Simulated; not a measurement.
# SrMg2Bi2: band gap under strain

Aim: follow the gap of SrMg2Bi2 in the database structure through these states: no strain; +0.4 % biaxial strain in x and y, z held; -3.8 % biaxial strain in x and y, free along z. The table at the end shows which levels were run.

The runs shown are made with an electronic-structure code. PAW datasets, plane waves. Computed at 0 K without zero-point motion; spin polarisation is off.

## 1. The cell

The unstrained cell was relaxed with r2SCAN; in each strained cell the atoms were relaxed again with r2SCAN. Names of k-points are those of the unstrained zone, where strain can split equivalent points. First state: no strain.

The symmetry is P-3m1 (No. 164, trigonal); conventional cell a = 4.817 Å, c = 7.988 Å, 32.10 Å³ an atom. Near Sr stand 6 Bi at 3.44 Å; near Mg stand 4 Bi at 2.94–2.96 Å; near Bi stand 4 Mg at 2.94–2.96 Å and 3 Sr at 3.44 Å.

Coordinates:

```xyz
5
Lattice="4.8166 0.0000 0.0000 -2.4083 4.1713 0.0000 0.0000 0.0000 7.9881" Properties=species:S:1:pos:R:3 pbc="T T T"
Sr    0.0000    0.0000    0.0000
Mg    2.4083    1.3904    2.9920
Mg    0.0000    2.7809    4.9961
Bi    2.4083    1.3904    5.9561
Bi    0.0000    2.7809    2.0320
```

## 2. No strain: PBE

Contents of input.yaml:

```yaml
crystal:
  lattice:
    - [4.8166452065, 0.0, 0.0]
    - [-2.4083226032, 4.1713371099, 0.0]
    - [0.0, 0.0, 7.9881258959]
  atoms:
    - { symbol: Sr, position: [0.0, 0.0, 0.0] }
    - { symbol: Mg, position: [0.6666666667, 0.3333333333, 0.3745588646] }
    - { symbol: Mg, position: [0.3333333333, 0.6666666667, 0.6254411354] }
    - { symbol: Bi, position: [0.6666666667, 0.3333333333, 0.7456175776] }
    - { symbol: Bi, position: [0.3333333333, 0.6666666667, 0.2543824224] }
kpoints:
  mp_grid: { grid: [6, 6, 4] }
  band_path:
    path:
      - [0.0, 0.0, 0.0]
      - [0.5, 0.0, 0.0]
      - [0.3333333333, 0.3333333333, 0.0]
      - [0.0, 0.0, 0.5]
      - [0.5, 0.0, 0.5]
      - [0.3333333333, 0.3333333333, 0.5]
    npoints: 1
hamiltonian:
  xc: pbe
scf:
  occupations: { method: fermi_dirac, width: 0.02 }
  n_extra_bands: 5
output:
  forces: true
  stress: true
  eigenvalues: true
```

Started as:

```
> dft run input.yaml --threads 4 --pin off --max-ram 4608MiB --backend cpu --events-out ev --progress --plain --runs-dir out
```

Further steps of the session: No strain: r2SCAN; No strain: HSE06; +0.4 % biaxial strain in x and y, z held: PBE; +0.4 % biaxial strain in x and y, z held: r2SCAN; +0.4 % biaxial strain in x and y, z held: HSE06; -3.8 % biaxial strain in x and y, free along z: PBE; -3.8 % biaxial strain in x and y, free along z: r2SCAN; -3.8 % biaxial strain in x and y, free along z: HSE06.

Before running it: what results should come out?

As calculated:

Least gap in eV (negative: overlap), with the change from the unstrained cell in brackets:

| state | volume change (%) | PBE | r2SCAN | HSE06 |
| --- | --- | --- | --- | --- |
| no strain | +0.0 | 0.50 | 1.10 | 1.06 |
| +0.4 % biaxial strain in x and y, z held | +0.8 | 0.48 (-0.02) | 1.08 (-0.02) | 1.03 (-0.03) |
| -3.8 % biaxial strain in x and y, free along z | -5.3 | 0.49 (-0.01) | 1.07 (-0.03) | 1.07 (+0.01) |

In words: The HSE06 gap hardly moves: by 0.029 eV at most. PBE and HSE06 differ by 0.56 eV on the unstrained gap, and by at most 0.02 eV on its change. Spin-orbit coupling is left out of the table, though the cell holds Bi (Z = 83); in an element this heavy it can shift bands and gaps by tenths of an eV.

Wall-clock times with 5 atoms in the input: PBE single point (3 runs), 2.3 to 2.7 s each; r2SCAN single point (3 runs), 4.8 to 11 s each; HSE06 single point (3 runs), 89 to 95 s each. They ran on 4 threads of Arm Neoverse V2. This isn't a like-for-like benchmark. The hosts were shared, so the times are rough. The program was a development build.
